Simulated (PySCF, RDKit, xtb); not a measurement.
# Solving GePH3F+, step by step, part 2 of 4

Given the formula GePH3F+ (charge +1) and nothing else, which arrangement of the atoms is the most stable in the gas at 298.15 K, and what are its properties?

xtb, the unnamed code and PySCF; isolated molecules.

### Step 5. Refinement at B3LYP-D3(BJ)/def2-SVP

3 candidates are relaxed at B3LYP-D3(BJ)/def2-SVP (chosen among the lowest in one piece). The first, c223a:

The input, start.xyz:

```xyz
6
FGeH3P
F     -1.887397    -0.337059     0.709631
Ge    -2.188753    -1.108421    -0.830775
P      0.012762    -0.002819    -1.712128
H      1.096062    -0.298363    -0.893772
H     -0.007549     1.378353    -1.561943
H      0.600807    -0.112892    -2.960956
```

The input, input.py:

```python
# [F][Ge][P@H3+]
from pyscf import gto, dft
from pyscf.geomopt.geometric_solver import kernel as optimise

mol = gto.Mole()
mol.atom = 'start.xyz'
mol.charge = 1
mol.basis = 'def2-svp'
mol.verbose = 3
mol.max_memory = 3720
mol.build()

mf = dft.RKS(mol, xc='b3lyp')
mf = mf.density_fit(auxbasis='def2-universal-jkfit')
mf.conv_tol = 1e-09
mf.disp = 'd3bj'
mf.grids.level = 3
mf.max_cycle = 100
converged, mol_eq = optimise(mf, maxsteps=120, convergence_set='GAU')
print('converged:', converged)
print(mol_eq.tostring())

mf.reset(mol_eq)
mol = mol_eq
mf.kernel()
if not mf.converged:
    mf = mf.newton().run(mf.mo_coeff, mf.mo_occ)
etot = mf.e_tot
print(f'total energy: {etot:.8f} hartree')
```

Run with:

```console
$ OMP_NUM_THREADS=2 python input.py
```

Log:

```text
#|     Arguments passed to driver run_optimizer():      |#
convergence_set           GAU
maxiter                   120
----------------------------------------------------------
Custom engine selected.
Bonds will be generated from interatomic distances less than 1.20 times sum of covalent radii
18 internal coordinates being used (instead of 18 Cartesians)
Internal coordinate system (atoms numbered from 1):
Distance 1-2
Distance 2-3
Distance 3-4
Distance 3-5
Distance 3-6
Angle 1-2-3
Angle 2-3-4
Angle 2-3-5
Angle 2-3-6
Angle 4-3-5
Angle 4-3-6
Angle 5-3-6
Dihedral 1-2-3-4
Dihedral 1-2-3-5
Dihedral 1-2-3-6
Translation-X 1-6
Translation-Y 1-6
Translation-Z 1-6
Rotation-A 1-6
Rotation-B 1-6
Rotation-C 1-6
> ===== Optimization Info: ====
> Job type: Energy minimization
> Maximum number of optimization cycles: 120
> Initial / maximum trust radius (Angstrom): 0.100 / 0.300
> Convergence Criteria:
> Will converge when all 5 criteria are reached:
>  |Delta-E| < 1.00e-06
>  RMS-Grad  < 3.00e-04
>  Max-Grad  < 4.50e-04
>  RMS-Disp  < 1.20e-03
>  Max-Disp  < 1.80e-03
> === End Optimization Info ===

Geometry optimization cycle 1
Cartesian coordinates (Angstrom)
 Atom        New coordinates             dX        dY        dZ
   F  -1.887397  -0.337059   0.709631    0.000000  0.000000  0.000000
  Ge  -2.188753  -1.108421  -0.830775    0.000000  0.000000  0.000000
   P   0.012762  -0.002819  -1.712128    0.000000  0.000000  0.000000
   H   1.096062  -0.298363  -0.893772    0.000000  0.000000  0.000000
   H  -0.007549   1.378353  -1.561943    0.000000  0.000000  0.000000
   H   0.600807  -0.112892  -2.960956    0.000000  0.000000  0.000000

WARN: Mole.unit (angstrom) is changed to Bohr

converged SCF energy = -2519.38023396287
--------------- DFRKS_Scanner gradients ---------------
         x                y                z
0 F    -0.0006460911     0.0034629508     0.0101626581
1 Ge     0.0054825379     0.0001998116    -0.0090581044
2 P     0.0010799365    -0.0009780227    -0.0045621179
3 H    -0.0081197581     0.0053357956    -0.0091443523
4 H     0.0037755755    -0.0126760424    -0.0020001945
5 H    -0.0017610108     0.0047224608     0.0148182121
----------------------------------------------
cycle 1: E = -2519.38023396  dE = -2519.38  norm(grad) = 0.0292012
Step    0 : Gradient = 1.192e-02/1.565e-02 (rms/max) Energy = -2519.3802339629
Hessian Eigenvalues: 2.30000e-02 5.00000e-02 5.00000e-02 ... 2.31437e-01 2.50000e-01 3.05937e-01

Geometry optimization cycle 2
Cartesian coordinates (Angstrom)
 Atom        New coordinates             dX        dY        dZ
   F  -1.867028  -0.339819   0.677906    0.020369 -0.002760 -0.031725
  Ge  -2.207434  -1.121402  -0.828659   -0.018681 -0.012981  0.002116
   P   0.029424   0.011323  -1.701872    0.016662  0.014142  0.010256
   H   1.123316  -0.318253  -0.859827    0.027254 -0.019890  0.033945
   H  -0.023705   1.421805  -1.552978   -0.016156  0.043452  0.008965
   H   0.583349  -0.139107  -2.998235   -0.017458 -0.026215 -0.037279
converged SCF energy = -2519.38264580101
--------------- DFRKS_Scanner gradients ---------------
         x                y                z
0 F    -0.0004109989    -0.0001702019     0.0001326451
1 Ge     0.0018199615     0.0013767758     0.0004871930
2 P    -0.0056626533    -0.0037753756    -0.0002134714
3 H     0.0014379703     0.0002630178     0.0004602510
4 H     0.0007474004     0.0013572372     0.0000049028
5 H     0.0020504129     0.0011020712    -0.0005993114
----------------------------------------------
cycle 2: E = -2519.3826458  dE = -0.00241184  norm(grad) = 0.00790903
Step    1 : Displace = 3.952e-02/4.863e-02 (rms/max) Trust = 1.000e-01 (=) Grad = 3.229e-03/6.809e-03 (rms/max) E (change) = -2519.3826458010 (-2.412e-03) Quality = 1.051
Hessian Eigenvalues: 2.29996e-02 4.99185e-02 5.00000e-02 ... 2.46159e-01 2.63073e-01 3.11510e-01

Geometry optimization cycle 3
Cartesian coordinates (Angstrom)
 Atom        New coordinates             dX        dY        dZ
   F  -1.867615  -0.346925   0.666917   -0.000587 -0.007106 -0.010989
  Ge  -2.210366  -1.128269  -0.838645   -0.002932 -0.006867 -0.009986
   P   0.039889   0.018799  -1.699085    0.010466  0.007477  0.002786
   H   1.129285  -0.319346  -0.857843    0.005969 -0.001093  0.001983
   H  -0.023200   1.427266  -1.553228    0.000505  0.005460 -0.000249
   H   0.571690  -0.147640  -3.000965   -0.011659 -0.008533 -0.002729
converged SCF energy = -2519.38279326557
--------------- DFRKS_Scanner gradients ---------------
         x                y                z
0 F     0.0000367304    -0.0001211180    -0.0004952933
1 Ge     0.0002382733     0.0005134478     0.0009341379
2 P    -0.0018419020    -0.0013209755    -0.0002973340
3 H     0.0005874032    -0.0000925886     0.0004750588
4 H     0.0000499958     0.0007534377     0.0001202554
5 H     0.0009230142     0.0004177219    -0.0004653070
----------------------------------------------
cycle 3: E = -2519.38279327  dE = -0.000147465  norm(grad) = 0.0030145
Step    2 : Displace = 1.041e-02/1.701e-02 (rms/max) Trust = 1.414e-01 (+) Grad = 1.231e-03/2.286e-03 (rms/max) E (change) = -2519.3827932656 (-1.475e-04) Quality = 1.282
Hessian Eigenvalues: 2.29962e-02 4.44515e-02 5.00000e-02 ... 2.48232e-01 2.63281e-01 3.10920e-01

Geometry optimization cycle 4
Cartesian coordinates (Angstrom)
 Atom        New coordinates             dX        dY        dZ
   F  -1.877357  -0.359459   0.659101   -0.009742 -0.012534 -0.007816
  Ge  -2.209068  -1.134590  -0.853302    0.001298 -0.006320 -0.014657
   P   0.047759   0.023952  -1.697822    0.007869  0.005153  0.001263
   H   1.136362  -0.318248  -0.860729    0.007077  0.001098 -0.002885
   H  -0.018884   1.430598  -1.556362    0.004316  0.003333 -0.003134
   H   0.562057  -0.154444  -3.002991   -0.009633 -0.006804 -0.002027
converged SCF energy = -2519.38283226184
--------------- DFRKS_Scanner gradients ---------------
         x                y                z
0 F     0.0002675413     0.0002091375    -0.0000201260
1 Ge    -0.0005106965    -0.0001924405     0.0003443890
2 P     0.0005378320     0.0001792772    -0.0004398583
3 H    -0.0001988778    -0.0001336686     0.0001954223
4 H    -0.0002575179    -0.0000281873     0.0001381104
5 H     0.0000958653     0.0000820582     0.0000597245
----------------------------------------------
cycle 4: E = -2519.38283226  dE = -3.89963e-05  norm(grad) = 0.00111729
Step    3 : Displace = 9.732e-03/1.589e-02 (rms/max) Trust = 2.000e-01 (+) Grad = 4.561e-04/7.176e-04 (rms/max) E (change) = -2519.3828322618 (-3.900e-05) Quality = 1.061
Hessian Eigenvalues: 2.29621e-02 3.11187e-02 5.00000e-02 ... 2.43340e-01 2.81452e-01 3.16661e-01

Geometry optimization cycle 5
Cartesian coordinates (Angstrom)
 Atom        New coordinates             dX        dY        dZ
   F  -1.887925  -0.372665   0.652548   -0.010568 -0.013206 -0.006553
  Ge  -2.205433  -1.139407  -0.867296    0.003635 -0.004817 -0.013994
   P   0.052565   0.026491  -1.698186    0.004807  0.002539 -0.000363
   H   1.143922  -0.316272  -0.866042    0.007560  0.001976 -0.005313
   H  -0.012777   1.432969  -1.561129    0.006106  0.002371 -0.004767
   H   0.556727  -0.158652  -3.005647   -0.005331 -0.004208 -0.002655
converged SCF energy = -2519.38284644471
--------------- DFRKS_Scanner gradients ---------------
         x                y                z
0 F     0.0002244129     0.0002381039     0.0001170571
1 Ge    -0.0005203345    -0.0002932576     0.0000893150
2 P     0.0010672486     0.0005452799    -0.0003925995
3 H    -0.0004144036    -0.0000984254     0.0000668240
4 H    -0.0002884793    -0.0002809424     0.0001271669
5 H    -0.0001998696    -0.0000368537     0.0002556469
----------------------------------------------
cycle 5: E = -2519.38284644  dE = -1.41829e-05  norm(grad) = 0.00159588
Step    4 : Displace = 8.358e-03/1.158e-02 (rms/max) Trust = 2.828e-01 (+) Grad = 6.515e-04/1.261e-03 (rms/max) E (change) = -2519.3828464447 (-1.418e-05) Quality = 1.064
Hessian Eigenvalues: 1.63902e-02 2.31602e-02 4.99998e-02 ... 2.35775e-01 2.72405e-01 3.20689e-01

Geometry optimization cycle 6
Cartesian coordinates (Angstrom)
 Atom        New coordinates             dX        dY        dZ
   F  -1.903099  -0.394691   0.641922   -0.015174 -0.022027 -0.010626
  Ge  -2.197455  -1.146529  -0.889671    0.007978 -0.007122 -0.022376
   P   0.059732   0.029203  -1.701065    0.007166  0.002712 -0.002879
   H   1.157958  -0.312351  -0.877537    0.014036  0.003921 -0.011495
   H  -0.000633   1.436574  -1.571211    0.012144  0.003604 -0.010082
   H   0.552418  -0.163289  -3.011825   -0.004309 -0.004637 -0.006179
converged SCF energy = -2519.38285927381
--------------- DFRKS_Scanner gradients ---------------
         x                y                z
0 F     0.0000678810     0.0001532697     0.0001358769
1 Ge    -0.0001989582    -0.0001680419    -0.0001365365
2 P     0.0007668286     0.0004485528    -0.0001385337
3 H    -0.0003495647    -0.0000238600    -0.0000119170
4 H    -0.0001758293    -0.0002858804     0.0000841565
5 H    -0.0003076363    -0.0001084740     0.0002620465
----------------------------------------------
cycle 6: E = -2519.38285927  dE = -1.28291e-05  norm(grad) = 0.00116583
Step    5 : Displace = 1.282e-02/1.782e-02 (rms/max) Trust = 3.000e-01 (+) Grad = 4.759e-04/8.991e-04 (rms/max) E (change) = -2519.3828592738 (-1.283e-05) Quality = 0.800
Hessian Eigenvalues: 1.29400e-02 2.32070e-02 4.99998e-02 ... 2.31818e-01 2.63068e-01 3.16671e-01

Geometry optimization cycle 7
Cartesian coordinates (Angstrom)
 Atom        New coordinates             dX        dY        dZ
   F  -1.907069  -0.405203   0.637542   -0.003970 -0.010512 -0.004380
  Ge  -2.192358  -1.149593  -0.899040    0.005097 -0.003064 -0.009368
   P   0.063862   0.029926  -1.704688    0.004131  0.000724 -0.003623
   H   1.166232  -0.310132  -0.885280    0.008273  0.002219 -0.007743
   H   0.006741   1.438192  -1.577930    0.007373  0.001618 -0.006719
   H   0.554229  -0.163625  -3.016725    0.001811 -0.000336 -0.004900
converged SCF energy = -2519.38286265569
--------------- DFRKS_Scanner gradients ---------------
         x                y                z
0 F    -0.0000318307     0.0000726360     0.0000915017
1 Ge     0.0000213221    -0.0000260824    -0.0001379095
2 P     0.0001620286     0.0001272972     0.0000541007
3 H    -0.0001330137     0.0000039023     0.0000024420
4 H    -0.0000593624    -0.0001055327     0.0000384957
5 H    -0.0001621874    -0.0000739057     0.0001084870
----------------------------------------------
cycle 7: E = -2519.38286266  dE = -3.38188e-06  norm(grad) = 0.00039698
Step    6 : Displace = 5.378e-03/8.842e-03 (rms/max) Trust = 3.000e-01 (=) Grad = 1.621e-04/2.130e-04 (rms/max) E (change) = -2519.3828626557 (-3.382e-06) Quality = 0.765
Hessian Eigenvalues: 9.85332e-03 2.32768e-02 4.49539e-02 ... 2.33383e-01 2.56550e-01 3.12171e-01

Geometry optimization cycle 8
Cartesian coordinates (Angstrom)
 Atom        New coordinates             dX        dY        dZ
   F  -1.905497  -0.412603   0.634375    0.001572 -0.007399 -0.003167
  Ge  -2.187332  -1.151787  -0.904991    0.005026 -0.002194 -0.005951
   P   0.068519   0.030445  -1.709583    0.004656  0.000518 -0.004896
   H   1.173630  -0.308369  -0.892678    0.007399  0.001763 -0.007399
   H   0.013197   1.439312  -1.584266    0.006457  0.001120 -0.006335
   H   0.558582  -0.162518  -3.022292    0.004353  0.001107 -0.005567
converged SCF energy = -2519.38286367702
--------------- DFRKS_Scanner gradients ---------------
         x                y                z
0 F    -0.0000962300     0.0000004504     0.0000285616
1 Ge     0.0001080104     0.0000598315    -0.0000545751
2 P    -0.0002527664    -0.0001033451     0.0001605672
3 H     0.0000390578     0.0000141793     0.0000214797
4 H     0.0000222724     0.0000450726     0.0000008616
5 H    -0.0000171000    -0.0000272698    -0.0000168319
----------------------------------------------
cycle 8: E = -2519.38286368  dE = -1.02133e-06  norm(grad) = 0.000367
Step    7 : Displace = 3.156e-03/5.628e-03 (rms/max) Trust = 3.000e-01 (=) Grad = 1.498e-04/3.168e-04 (rms/max) E (change) = -2519.3828636770 (-1.021e-06) Quality = 0.438
Hessian Eigenvalues: 5.79267e-03 2.32664e-02 3.18331e-02 ... 2.38139e-01 2.85358e-01 3.21725e-01

Geometry optimization cycle 9
Cartesian coordinates (Angstrom)
 Atom        New coordinates             dX        dY        dZ
   F  -1.897959  -0.421614   0.629138    0.007538 -0.009012 -0.005237
  Ge  -2.178742  -1.154613  -0.912968    0.008590 -0.002826 -0.007977
   P   0.076796   0.031420  -1.718302    0.008277  0.000975 -0.008718
   H   1.184534  -0.306053  -0.903866    0.010903  0.002316 -0.011187
   H   0.022400   1.440701  -1.593678    0.009202  0.001389 -0.009412
   H   0.566573  -0.160180  -3.031692    0.007991  0.002339 -0.009400
converged SCF energy = -2519.3828636915
--------------- DFRKS_Scanner gradients ---------------
         x                y                z
0 F    -0.0001441419    -0.0000751658    -0.0000469459
1 Ge     0.0001145115     0.0001083991     0.0000724421
2 P    -0.0005272287    -0.0002600580     0.0002164494
3 H     0.0001750690     0.0000229062     0.0000330373
4 H     0.0000894920     0.0001613030    -0.0000329991
5 H     0.0001099058     0.0000200598    -0.0001115905
----------------------------------------------
cycle 9: E = -2519.38286369  dE = -1.44805e-08  norm(grad) = 0.00073723
Step    8 : Displace = 3.076e-03/5.436e-03 (rms/max) Trust = 3.000e-01 (=) Grad = 3.010e-04/6.265e-04 (rms/max) E (change) = -2519.3828636915 (-1.448e-08) Quality = 0.005
Hessian Eigenvalues: 2.60926e-03 2.32199e-02 2.52583e-02 ... 2.38255e-01 2.92388e-01 3.53133e-01

Geometry optimization cycle 10
Cartesian coordinates (Angstrom)
 Atom        New coordinates             dX        dY        dZ
   F  -1.885793  -0.426846   0.623692    0.012165 -0.005232 -0.005446
  Ge  -2.169618  -1.156456  -0.919285    0.009124 -0.001844 -0.006317
   P   0.085320   0.032351  -1.727550    0.008524  0.000931 -0.009248
   H   1.193932  -0.304466  -0.913953    0.009399  0.001588 -0.010087
   H   0.029967   1.441549  -1.601856    0.007567  0.000848 -0.008178
   H   0.575290  -0.157245  -3.041216    0.008717  0.002935 -0.009523
converged SCF energy = -2519.38286422613
--------------- DFRKS_Scanner gradients ---------------
         x                y                z
0 F    -0.0001468273    -0.0001100840    -0.0000793109
1 Ge     0.0000419961     0.0000929985     0.0001644593
2 P    -0.0005036875    -0.0002583872     0.0001776280
3 H     0.0001926700     0.0000220920     0.0000354274
4 H     0.0000982012     0.0001767425    -0.0000403758
5 H     0.0001488511     0.0000437518    -0.0001200522
----------------------------------------------
cycle 10: E = -2519.38286423  dE = -5.3463e-07  norm(grad) = 0.00074115
Step    9 : Displace = 1.436e-03/1.887e-03 (rms/max) Trust = 1.538e-03 (-) Grad = 3.026e-04/5.933e-04 (rms/max) E (change) = -2519.3828642261 (-5.346e-07) Quality = 0.142
Hessian Eigenvalues: 9.54126e-04 1.89576e-02 2.35939e-02 ... 2.33330e-01 2.69252e-01 3.24913e-01

Geometry optimization cycle 11
Cartesian coordinates (Angstrom)
 Atom        New coordinates             dX        dY        dZ
   F  -1.884152  -0.426237   0.622938    0.001642  0.000609 -0.000753
  Ge  -2.169154  -1.156440  -0.919676    0.000464  0.000017 -0.000391
   P   0.085718   0.032425  -1.727935    0.000398  0.000074 -0.000385
   H   1.193730  -0.304670  -0.913919   -0.000202 -0.000205  0.000034
   H   0.029646   1.441386  -1.601748   -0.000321 -0.000163  0.000108
   H   0.575533  -0.157137  -3.041471    0.000243  0.000108 -0.000255
converged SCF energy = -2519.38286481102
--------------- DFRKS_Scanner gradients ---------------
         x                y                z
0 F    -0.0001192091    -0.0000825138    -0.0000449138
1 Ge     0.0000008617     0.0000515487     0.0001215668
2 P    -0.0003532674    -0.0001704578     0.0001471239
3 H     0.0001292176     0.0000230270     0.0000157598
4 H     0.0000764618     0.0001135058    -0.0000343886
5 H     0.0000974726     0.0000315450    -0.0000626082
----------------------------------------------
cycle 11: E = -2519.38286481  dE = -5.84888e-07  norm(grad) = 0.000517471
Step   10 : Displace = 7.404e-04/1.394e-03 (rms/max) Trust = 7.180e-04 (-) Grad = 2.113e-04/4.189e-04 (rms/max) E (change) = -2519.3828648110 (-5.849e-07) Quality = 0.615
Hessian Eigenvalues: 9.54126e-04 1.89576e-02 2.35939e-02 ... 2.33330e-01 2.69252e-01 3.24913e-01
Converged! =D

converged: True
F          -1.88415182       -0.42623690        0.62293849
Ge         -2.16915401       -1.15643969       -0.91967644
P           0.08571777        0.03242467       -1.72793501
H           1.19372989       -0.30467012       -0.91391856
H           0.02964603        1.44138552       -1.60174835
H           0.57553268       -0.15713714       -3.04147079
converged SCF energy = -2519.38286481099
total energy: -2519.38286481 hartree
```

Run time: 37 s. Hardware: 2 threads of Arm Neoverse V2, shared host; peak memory 0.78 GiB.

Energy change by step (eV): 0.0000, -0.0656, -0.0696, -0.0707, -0.0711, -0.0714, -0.0715, -0.0716, -0.0716, -0.0716, -0.0716.

After the run. Bond lengths: F1–Ge2 1.730 Å, Ge2–P3 2.674 Å, P3–H4 1.416 Å, P3–H5 1.416 Å, P3–H6 1.415 Å. Angles: F1–Ge2–P3 86.7°, Ge2–P3–H4 112.4°, Ge2–P3–H5 112.5°, Ge2–P3–H6 120.9°, H4–P3–H5 102.5°, H4–P3–H6 103.4°, H5–P3–H6 103.3°.

[end of part 2 of 4]
